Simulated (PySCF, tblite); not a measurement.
# C₂H₄F₃OSb, a complex of two parts: infrared bands, interaction energy, NMR shifts, spin-spin couplings and core binding energies

What infrared bands, interaction energy, NMR shifts, spin-spin couplings and core binding energies should one expect for `[F][Sb]([F])[F]` with `C1CO1`?

Computed with tblite 0.8.0 and PySCF 2.14.0; each step states its level. No surroundings beyond the atoms listed, unless a continuum is named. Atoms count from 0, parts from 1.

## (1) Starting point

11 atoms, charge 0, multiplicity 1; geometry: rigid parts in contact. Parts: 1 = atoms 0–3, `[F][Sb]([F])[F]`, charge 0; 2 = atoms 4–10, `C1CO1`, charge 0.

## (2) Search for minima with GFN2-xTB

Job settings and geometry (Å):

```
{"job": {"kind": "dock", "xc": "GFN2-xTB", "basis": "xTB"}, "charge": 0, "multiplicity": 1, "parts": [{"atoms": "0-3", "charge": 0, "multiplicity": 1}, {"atoms": "4-10", "charge": 0, "multiplicity": 1}]}
F     -0.856163    -1.309251    -0.293978
Sb     0.005097    -0.005694     0.872420
F     -0.710038     1.397492    -0.277559
F      1.561104    -0.082547    -0.300883
C     -0.480875    -1.189350     4.218400
C     -0.151740    -0.019577     5.030587
O      0.443268    -0.237386     3.788007
H     -1.418817    -1.215478     3.675233
H     -0.071967    -2.156545     4.488147
H      0.497544    -0.134855     5.891215
H     -0.850471     0.807822     5.081943
```

Method: GFN2-xTB search for minima from random contacts, gas phase.

On the command line:

```console
$ OMP_NUM_THREADS=1 python cluster_run.py task.json out
```

One launch serves the whole session: the jobs run in the order shown.

The program printed:

```text
step      E/eV     max force
  0    -732.04258    0.281
  1    -732.04500    0.182
  2    -732.04676    0.117
  3    -732.04716    0.075
  4    -732.04757    0.088
  5    -732.04810    0.089
  6    -732.04907    0.139
  7    -732.05028    0.154
  8    -732.05177    0.111
  9    -732.05352    0.120
 10    -732.05580    0.164
 11    -732.05860    0.196
 12    -732.06157    0.204
 13    -732.06440    0.183
 14    -732.06716    0.153
 15    -732.06996    0.155
 16    -732.07266    0.153
 17    -732.07506    0.149
 18    -732.07729    0.178
 19    -732.07941    0.164
 20    -732.08138    0.125
 21    -732.08322    0.115
 22    -732.08526    0.160
 23    -732.08831    0.229
 24    -732.09304    0.280
 25    -732.09876    0.243
 26    -732.10381    0.190
 27    -732.10819    0.184
 28    -732.11314    0.254
 29    -732.11362    0.561
 30    -732.12574    0.535
 31    -732.13368    0.272
 32    -732.14450    0.120
 33    -732.15019    0.135
 34    -732.15262    0.103
 35    -732.15426    0.108
 36    -732.15631    0.135
 37    -732.15799    0.277
 38    -732.16091    0.187
 39    -732.16473    0.182
 40    -732.16834    0.195
 41    -732.17267    0.166
 42    -732.17519    0.167
 43    -732.17651    0.125
 44    -732.17731    0.111
 45    -732.17812    0.108
 46    -732.18021    0.108
 47    -732.18082    0.097
 48    -732.18163    0.074
 49    -732.18208    0.062
 50    -732.18273    0.063
 51    -732.18351    0.071
 52    -732.18467    0.104
 53    -732.18610    0.143
 54    -732.18806    0.180
 55    -732.19110    0.207
 56    -732.19599    0.305
 57    -732.20225    0.360
 58    -732.20574    0.596
 59    -732.19623    0.480
 60    -732.21193    0.131
 61    -732.21301    0.139
 62    -732.21629    0.177
 63    -732.21808    0.139
 64    -732.22083    0.119
 65    -732.22255    0.112
 66    -732.22381    0.142
 67    -732.22511    0.087
 68    -732.22670    0.073
 69    -732.22702    0.043
 70    -732.22723    0.041
 71    -732.22739    0.032
 72    -732.22757    0.029
 73    -732.22790    0.057
 74    -732.22837    0.083
 75    -732.22923    0.097
 76    -732.23039    0.090
 77    -732.23185    0.101
 78    -732.23330    0.095
 79    -732.23449    0.099
 80    -732.23521    0.103
 81    -732.23642    0.097
 82    -732.23818    0.109
 83    -732.24210    0.209
 84    -732.24570    0.195
 85    -732.24971    0.173
 86    -732.25356    0.151
 87    -732.25474    0.177
 88    -732.25715    0.123
 89    -732.25796    0.081
 90    -732.25892    0.067
 91    -732.25938    0.062
 92    -732.25987    0.066
 93    -732.26036    0.068
 94    -732.26113    0.068
 95    -732.26214    0.090
 96    -732.26356    0.139
 97    -732.26541    0.143
 98    -732.26753    0.250
 99    -732.26997    0.121
100    -732.27358    0.115
101    -732.27676    0.104
102    -732.27893    0.102
103    -732.28151    0.117
104    -732.28296    0.123
105    -732.28497    0.143
106    -732.28932    0.188
107    -732.29768    0.266
108    -732.31040    0.485
109    -732.32071    0.436
110    -732.33119    0.654
111    -732.33978    0.384
112    -732.34722    0.385
113    -732.35315    0.401
114    -732.35890    0.350
115    -732.36403    0.201
116    -732.36831    0.288
117    -732.37412    0.187
118    -732.38193    0.197
119    -732.38636    0.152
120    -732.38885    0.122
121    -732.39133    0.095
122    -732.39211    0.177
123    -732.39377    0.079
124    -732.39443    0.058
125    -732.39509    0.053
126    -732.39543    0.069
127    -732.39578    0.051
128    -732.39605    0.050
129    -732.39625    0.040
130    -732.39645    0.042
131    -732.39662    0.034
132    -732.39670    0.017
133    -732.39671    0.009

distinct minima (kcal/mol above the lowest): 0.00 0.21 14.99
binding energy -17.908 kcal/mol
```

Relaxation path:

```tsv
step	energy from step 0 (eV)	largest force (eV/Å)
0	0.0000	0.2808
5	-0.0055	0.0891
10	-0.0132	0.1638
15	-0.0274	0.1554
20	-0.0388	0.1254
25	-0.0562	0.2433
30	-0.0832	0.5352
35	-0.1117	0.1081
40	-0.1258	0.1950
45	-0.1355	0.1079
50	-0.1401	0.0625
55	-0.1485	0.2073
60	-0.1694	0.1314
65	-0.1800	0.1121
70	-0.1846	0.0406
75	-0.1866	0.0979
80	-0.1926	0.1028
85	-0.2071	0.1727
90	-0.2163	0.0669
95	-0.2196	0.0896
100	-0.2310	0.1152
105	-0.2424	0.1429
110	-0.2886	0.6545
115	-0.3214	0.2011
120	-0.3463	0.1222
125	-0.3525	0.0527
130	-0.3539	0.0426
133	-0.3541	0.0093
```

Close pairs (by a distance rule), those that changed most:

```tsv
bond	before (Å)	after (Å)	change (Å)
Sb1–F3	1.950	1.976	+0.025
Sb1–F2	1.950	1.972	+0.022
F0–Sb1	1.950	1.958	+0.009
C5–O6	1.395	1.403	+0.008
C4–O6	1.395	1.403	+0.008
C4–C5	1.462	1.459	-0.003
C5–H10	1.084	1.082	-0.002
C4–H7	1.084	1.082	-0.002
```

Contacts between the parts in the structure taken on (a selection, picked against the atoms' radii; other short pairs can be missing):

```tsv
atoms	distance (Å)	kind (by distance and angle)	angle (°)
Sb1···O6	2.59	inside the van der Waals sum	–
```

Minima and a leading contact of each: 0.00 kcal/mol, Sb1···O6 2.59 Å (inside the van der Waals sum); 0.21 kcal/mol, Sb1···O6 2.61 Å (pnictogen bond); 14.99 kcal/mol, F2···C4 3.29 Å (at van der Waals distance).

## (3) Infrared spectrum: GFN2-xTB

Job settings and geometry (Å):

```
{"job": {"kind": "ir", "xc": "GFN2-xTB", "basis": "xTB"}, "charge": 0, "multiplicity": 1, "parts": [{"atoms": "0-3", "charge": 0, "multiplicity": 1}, {"atoms": "4-10", "charge": 0, "multiplicity": 1}]}
F      0.049507    -1.661094     1.024284
Sb     0.941287     0.080822     1.097916
F     -0.767008     0.923525     1.609447
F      0.287880     0.293889    -0.754467
C     -0.613617    -1.178404     3.918038
C     -0.200222     0.103710     4.477714
O      0.615368    -0.595762     3.575433
H     -1.353452    -1.196266     3.128384
H     -0.532881    -2.080534     4.512352
H      0.187780     0.152945     5.488835
H     -0.647699     1.011799     4.095595
```

Method: GFN2-xTB harmonic vibrations, gas phase.

The program printed:

```text
mode    cm-1     km/mol
  1      57.1      4.58
  2      72.9      3.40
  3      85.9      2.91
  4     131.0      4.09
  5     146.8      0.37
  6     164.4     25.11
  7     173.3      4.57
  8     196.6      9.40
  9     207.2     50.05
 10     383.4    112.44
 11     386.9    117.75
 12     403.6     88.19
 13     809.7      1.23
 14     963.4      7.54
 15     998.2     83.70
 16    1027.6      0.18
 17    1091.5      0.79
 18    1107.0      1.13
 19    1121.2      0.19
 20    1136.0      9.60
 21    1324.5     38.19
 22    1420.1      1.81
 23    1483.2      9.02
 24    3038.5     12.03
 25    3045.7      6.93
 26    3063.3      0.56
 27    3078.5     12.92
```

The strongest bands and the atoms that carry them:

```tsv
cm⁻¹	km/mol	atoms
207	50.0	O6 65 %
383	112.4	F2 59 %, F3 24 %, Sb1 14 %
387	117.8	F3 40 %, F0 39 %, Sb1 14 %
404	88.2	F0 43 %, F3 21 %, F2 19 %, Sb1 18 %
998	83.7	O6 43 %, C5 20 %, C4 18 %
1324	38.2	C5 18 %, C4 18 %, O6 14 %, H7 13 %
```

Strongest bands of the parts alone (cm⁻¹, km/mol): part 1: 400 (93), 400 (93), 421 (74); part 2: 1013 (45), 3037 (29), 3049 (67). Tight-binding stretches of bonds to Ge, As and heavier atoms can be hundreds of cm⁻¹ off.

On forming the cluster at 298.15 K and 1 atm (harmonic, kcal/mol): zero-point energy +1.04, all enthalpy terms beyond the electronic energy +1.30, −TΔS +10.14.

## (4) Relaxing the molecule at PBE0-D3(BJ)/def2-SVP

Same as in step 3 but for these lines:

```diff
@@ -1,2 +1,2 @@
-{"job": {"kind": "ir", "xc": "GFN2-xTB", "basis": "xTB"}, "charge": 0, "multiplicity": 1, "parts": [{"atoms": "0-3", "charge": 0, "multiplicity": 1}, {"atoms": "4-10", "charge": 0, "multiplicity": 1}]}
+{"job": {"xc": "PBE0", "basis": "def2-SVP", "d3": "d3bj", "grid": 2, "kind": "geom"}, "charge": 0, "multiplicity": 1, "parts": [{"atoms": "0-3", "charge": 0, "multiplicity": 1}, {"atoms": "4-10", "charge": 0, "multiplicity": 1}]}
 F      0.049507    -1.661094     1.024284
```

The program printed:

```text
step   0  E = -692.85580144  max force = 0.048144
step   1  E = -692.85967303  max force = 0.032572
step   2  E = -692.86256269  max force = 0.013832
step   3  E = -692.86312071  max force = 0.002572
step   4  E = -692.86319741  max force = 0.001522
step   5  E = -692.86321951  max force = 0.000497
step   6  E = -692.86322664  max force = 0.000446
optimisation converged
```

Run time: 82 s. Hardware: 1 thread of Intel Xeon 6975P-C, shared host; peak memory 0.65 GiB.

The steps of the relaxation:

```tsv
step	energy from step 0 (eV)	largest force component (eV/Å)
0	0.0000	2.4757
1	-0.1054	1.6749
2	-0.1840	0.7113
3	-0.1992	0.1323
4	-0.2013	0.0783
5	-0.2019	0.0256
6	-0.2020	0.0229
```

Close pairs (by a distance rule), those that changed most:

```tsv
bond	before (Å)	after (Å)	change (Å)
Sb1–F3	1.976	1.935	-0.041
Sb1–F2	1.972	1.940	-0.033
F0–Sb1	1.958	1.930	-0.029
C5–O6	1.403	1.428	+0.025
C4–O6	1.403	1.425	+0.023
C5–H10	1.082	1.094	+0.012
C4–H7	1.082	1.094	+0.012
C4–H8	1.083	1.095	+0.012
```

The next job starts from the end point, and lists it.

```tsv
at the end point	value
point group (found at 0.08 Å tolerance)	C1
rotational constants (GHz, main isotopes)	3.356, 1.050, 0.978
dipole moment (D)	4.78
```

Contacts at the end point (a selection, picked against the atoms' radii; other short pairs can be missing):

```tsv
atoms	distance (Å)	kind (by distance and angle)	angle (°)
Sb1···O6	2.55	pnictogen bond	160
```

Against the parts relaxed at this level the binding energy is -17.92 kcal/mol, without counterpoise.

## (5) Interaction energy: PBE0-D3(BJ)/def2-SVPD

Job settings and geometry (Å):

```
{"job": {"kind": "inter", "xc": "PBE0", "basis": "def2-SVPD", "disp": "d3bj", "pairs": false}, "charge": 0, "multiplicity": 1, "parts": [{"atoms": "0-3", "charge": 0, "multiplicity": 1}, {"atoms": "4-10", "charge": 0, "multiplicity": 1}]}
F     -0.024501    -1.693226     1.054673
Sb     0.852067     0.025667     1.080099
F     -0.715792     0.983507     1.702332
F      0.377542     0.358709    -0.766270
C     -0.608644    -1.196334     3.920549
C     -0.206365     0.106139     4.442720
O      0.636319    -0.613728     3.542833
H     -1.345666    -1.243987     3.113317
H     -0.513485    -2.092298     4.542535
H      0.194256     0.189181     5.458664
H     -0.661955     1.002844     4.011866
```

Level: PBE0-D3(BJ)/def2-SVPD interaction energy, counterpoise and uncorrected, gas phase.

The program printed:

```text
part 1, own basis, geometry of the cluster
coarse grid: 23928 points
cycle   1  E = -538.5424200274  dE = -2.512e+01  |g| = 2.192e+00  |ddm| = 1.240e+01
cycle   2  E = -538.9141964905  dE = -3.718e-01  |g| = 1.672e+00  |ddm| = 9.424e+00
cycle   3  E = -539.3229496700  dE = -4.088e-01  |g| = 5.613e-01  |ddm| = 2.471e+00
cycle   4  E = -539.3690470690  dE = -4.610e-02  |g| = 1.759e-01  |ddm| = 4.505e-01
cycle   5  E = -539.3744701954  dE = -5.423e-03  |g| = 1.208e-02  |ddm| = 1.356e-01
cycle   6  E = -539.3745023865  dE = -3.219e-05  |g| = 5.141e-03  |ddm| = 1.902e-02
cycle   7  E = -539.3745065434  dE = -4.157e-06  |g| = 1.691e-03  |ddm| = 4.610e-03
final grid: 48856 points
cycle   8  E = -539.3746133679  dE =  9.893e-07  |g| = 3.177e-03  |ddm| = 3.672e-03
cycle   9  E = -539.3746086300  dE =  4.738e-06  |g| = 6.102e-03  |ddm| = 6.359e-03
cycle  10  E = -539.3746151429  dE = -6.513e-06  |g| = 8.468e-05  |ddm| = 4.146e-03
cycle  11  E = -539.3746151441  dE = -1.175e-09  |g| = 5.061e-05  |ddm| = 1.179e-04
cycle  12  E = -539.3746151445  dE = -4.152e-10  |g| = 2.863e-06  |ddm| = 3.272e-05
converged SCF energy = -539.3746151445

part 2, own basis, geometry of the cluster
coarse grid: 5744 points
cycle   1  E = -153.4325479549  dE =  3.505e-01  |g| = 4.883e-01  |ddm| = 2.983e+00
cycle   2  E = -153.3267978329  dE =  1.058e-01  |g| = 8.881e-01  |ddm| = 1.132e+00
cycle   3  E = -153.4815087190  dE = -1.547e-01  |g| = 4.038e-02  |ddm| = 6.796e-01
cycle   4  E = -153.4818057113  dE = -2.970e-04  |g| = 1.468e-02  |ddm| = 5.169e-02
cycle   5  E = -153.4818557103  dE = -5.000e-05  |g| = 5.028e-03  |ddm| = 1.943e-02
cycle   6  E = -153.4818613721  dE = -5.662e-06  |g| = 1.791e-04  |ddm| = 4.761e-03
final grid: 55112 points
cycle   7  E = -153.5094803928  dE = -8.381e-06  |g| = 8.931e-03  |ddm| = 4.637e-02
cycle   8  E = -153.5094534865  dE =  2.691e-05  |g| = 1.492e-02  |ddm| = 1.730e-02
cycle   9  E = -153.5094958459  dE = -4.236e-05  |g| = 1.197e-03  |ddm| = 1.100e-02
cycle  10  E = -153.5094961838  dE = -3.379e-07  |g| = 7.081e-05  |ddm| = 1.107e-03
cycle  11  E = -153.5094961850  dE = -1.209e-09  |g| = 1.675e-05  |ddm| = 1.309e-04
cycle  12  E = -153.5094961851  dE = -6.673e-11  |g| = 2.297e-06  |ddm| = 2.508e-05
converged SCF energy = -153.5094961851

part 1, own basis, relaxed alone
coarse grid: 23928 points
cycle   1  E = -538.5491956270  dE = -2.511e+01  |g| = 2.189e+00  |ddm| = 1.237e+01
cycle   2  E = -538.9302213935  dE = -3.810e-01  |g| = 1.650e+00  |ddm| = 9.397e+00
cycle   3  E = -539.3281153922  dE = -3.979e-01  |g| = 5.369e-01  |ddm| = 2.454e+00
cycle   4  E = -539.3698564194  dE = -4.174e-02  |g| = 1.726e-01  |ddm| = 4.369e-01
cycle   5  E = -539.3750169647  dE = -5.161e-03  |g| = 1.042e-02  |ddm| = 1.335e-01
cycle   6  E = -539.3750449398  dE = -2.798e-05  |g| = 1.053e-03  |ddm| = 1.800e-02
cycle   7  E = -539.3750452092  dE = -2.694e-07  |g| = 3.405e-04  |ddm| = 1.764e-03
final grid: 48856 points
cycle   8  E = -539.3751719813  dE = -2.378e-07  |g| = 5.668e-04  |ddm| = 1.577e-03
cycle   9  E = -539.3751718562  dE =  1.251e-07  |g| = 1.021e-03  |ddm| = 1.173e-03
cycle  10  E = -539.3751720383  dE = -1.820e-07  |g| = 5.130e-05  |ddm| = 7.290e-04
cycle  11  E = -539.3751720386  dE = -3.720e-10  |g| = 1.916e-05  |ddm| = 6.996e-05
converged SCF energy = -539.3751720386

part 2, own basis, relaxed alone
coarse grid: 5744 points
cycle   1  E = -153.4358876291  dE =  3.833e-01  |g| = 4.748e-01  |ddm| = 2.961e+00
cycle   2  E = -153.3462196842  dE =  8.967e-02  |g| = 8.356e-01  |ddm| = 1.074e+00
cycle   3  E = -153.4818352970  dE = -1.356e-01  |g| = 3.963e-02  |ddm| = 6.403e-01
cycle   4  E = -153.4821191149  dE = -2.838e-04  |g| = 1.335e-02  |ddm| = 4.854e-02
cycle   5  E = -153.4821595773  dE = -4.046e-05  |g| = 4.971e-03  |ddm| = 1.801e-02
cycle   6  E = -153.4821651734  dE = -5.596e-06  |g| = 1.755e-04  |ddm| = 4.612e-03
final grid: 55112 points
cycle   7  E = -153.5097689156  dE = -8.007e-06  |g| = 8.893e-03  |ddm| = 4.668e-02
cycle   8  E = -153.5097451231  dE =  2.379e-05  |g| = 1.437e-02  |ddm| = 1.696e-02
cycle   9  E = -153.5097840438  dE = -3.892e-05  |g| = 1.157e-03  |ddm| = 1.059e-02
cycle  10  E = -153.5097843597  dE = -3.159e-07  |g| = 7.306e-05  |ddm| = 1.066e-03
cycle  11  E = -153.5097843610  dE = -1.293e-09  |g| = 1.544e-05  |ddm| = 1.337e-04
cycle  12  E = -153.5097843610  dE = -6.048e-11  |g| = 3.563e-06  |ddm| = 2.215e-05
converged SCF energy = -153.5097843610

cluster
final grid: 103968 points
cycle   1  E = -692.9040728983  dE = -2.597e-02  |g| = 5.163e-02  |ddm| = 1.602e+00
cycle   2  E = -692.9042890214  dE = -2.161e-04  |g| = 5.913e-02  |ddm| = 1.609e-01
cycle   3  E = -692.9049529300  dE = -6.639e-04  |g| = 1.629e-02  |ddm| = 6.068e-02
cycle   4  E = -692.9049945235  dE = -4.159e-05  |g| = 5.865e-03  |ddm| = 1.659e-02
cycle   5  E = -692.9050019620  dE = -7.438e-06  |g| = 1.252e-03  |ddm| = 7.564e-03
cycle   6  E = -692.9050022759  dE = -3.139e-07  |g| = 4.886e-04  |ddm| = 1.950e-03
cycle   7  E = -692.9050023186  dE = -4.274e-08  |g| = 1.537e-04  |ddm| = 5.362e-04
cycle   8  E = -692.9050023233  dE = -4.647e-09  |g| = 2.804e-05  |ddm| = 1.752e-04
cycle   9  E = -692.9050023234  dE = -1.469e-10  |g| = 1.260e-05  |ddm| = 4.911e-05
converged SCF energy = -692.9050023234

part 1 in the basis of the cluster
final grid: 103968 points
cycle   1  E = -539.3764052847  dE = -1.808e-03  |g| = 3.034e-03  |ddm| = 1.210e+00
cycle   2  E = -539.3764079246  dE = -2.640e-06  |g| = 2.050e-03  |ddm| = 4.824e-02
cycle   3  E = -539.3764083214  dE = -3.968e-07  |g| = 1.428e-03  |ddm| = 3.878e-03
cycle   4  E = -539.3764086667  dE = -3.452e-07  |g| = 1.934e-04  |ddm| = 1.409e-03
cycle   5  E = -539.3764086733  dE = -6.588e-09  |g| = 4.075e-05  |ddm| = 2.911e-04
cycle   6  E = -539.3764086734  dE = -1.644e-10  |g| = 2.535e-05  |ddm| = 6.073e-05
converged SCF energy = -539.3764086734

part 2 in the basis of the cluster
final grid: 103968 points
cycle   1  E = -153.5105221059  dE = -1.026e-03  |g| = 2.568e-03  |ddm| = 7.679e-01
cycle   2  E = -153.5105242476  dE = -2.142e-06  |g| = 1.693e-03  |ddm| = 3.247e-02
cycle   3  E = -153.5105245386  dE = -2.910e-07  |g| = 1.179e-03  |ddm| = 2.781e-03
cycle   4  E = -153.5105247939  dE = -2.553e-07  |g| = 2.436e-04  |ddm| = 1.148e-03
cycle   5  E = -153.5105248063  dE = -1.236e-08  |g| = 3.820e-05  |ddm| = 2.603e-04
cycle   6  E = -153.5105248067  dE = -3.698e-10  |g| = 3.147e-06  |ddm| = 4.806e-05
converged SCF energy = -153.5105248067

Interaction energy (kcal/mol)
  counterpoise      -13.622
  uncorrected       -15.404
  dispersion part    -2.284
  deformation         0.527
  binding           -13.095

Decomposition of the uncorrected value (kcal/mol)
  electrostatic     -27.970
  Pauli              31.731
  orbital           -16.881
  dispersion         -2.284

Charge of each part in the cluster: -0.085 0.085
```

Run time: 36 s. Hardware: 1 thread of Intel Xeon 6975P-C, shared host; peak memory 0.61 GiB.

Contacts at this geometry (a selection, picked against the atoms' radii; other short pairs can be missing):

```tsv
atoms	distance (Å)	kind (by distance and angle)	angle (°)
Sb1···O6	2.55	pnictogen bond	160
```

The decomposition goes in steps from the parts' own densities: electrostatics between them unchanged, then the rise on making their orbitals orthogonal (called Pauli here; it holds the exchange-correlation between the parts too, so it can be small or negative at long range), then orbital relaxation, then the dispersion term. Charges of the parts share the cluster's density out in proportion to the parts' own densities.

The SCF energies in the log hold no dispersion term; the tabulated energies do.

The parts:

```tsv
part	SMILES	deformation (kcal/mol)	HOMO alone (eV)	charge in the cluster (e)
1	[F][Sb]([F])[F]	0.35	-10.02	-0.085
2	C1CO1	0.18	-8.02	0.085
```

(Part 1 of 3 ends here.)
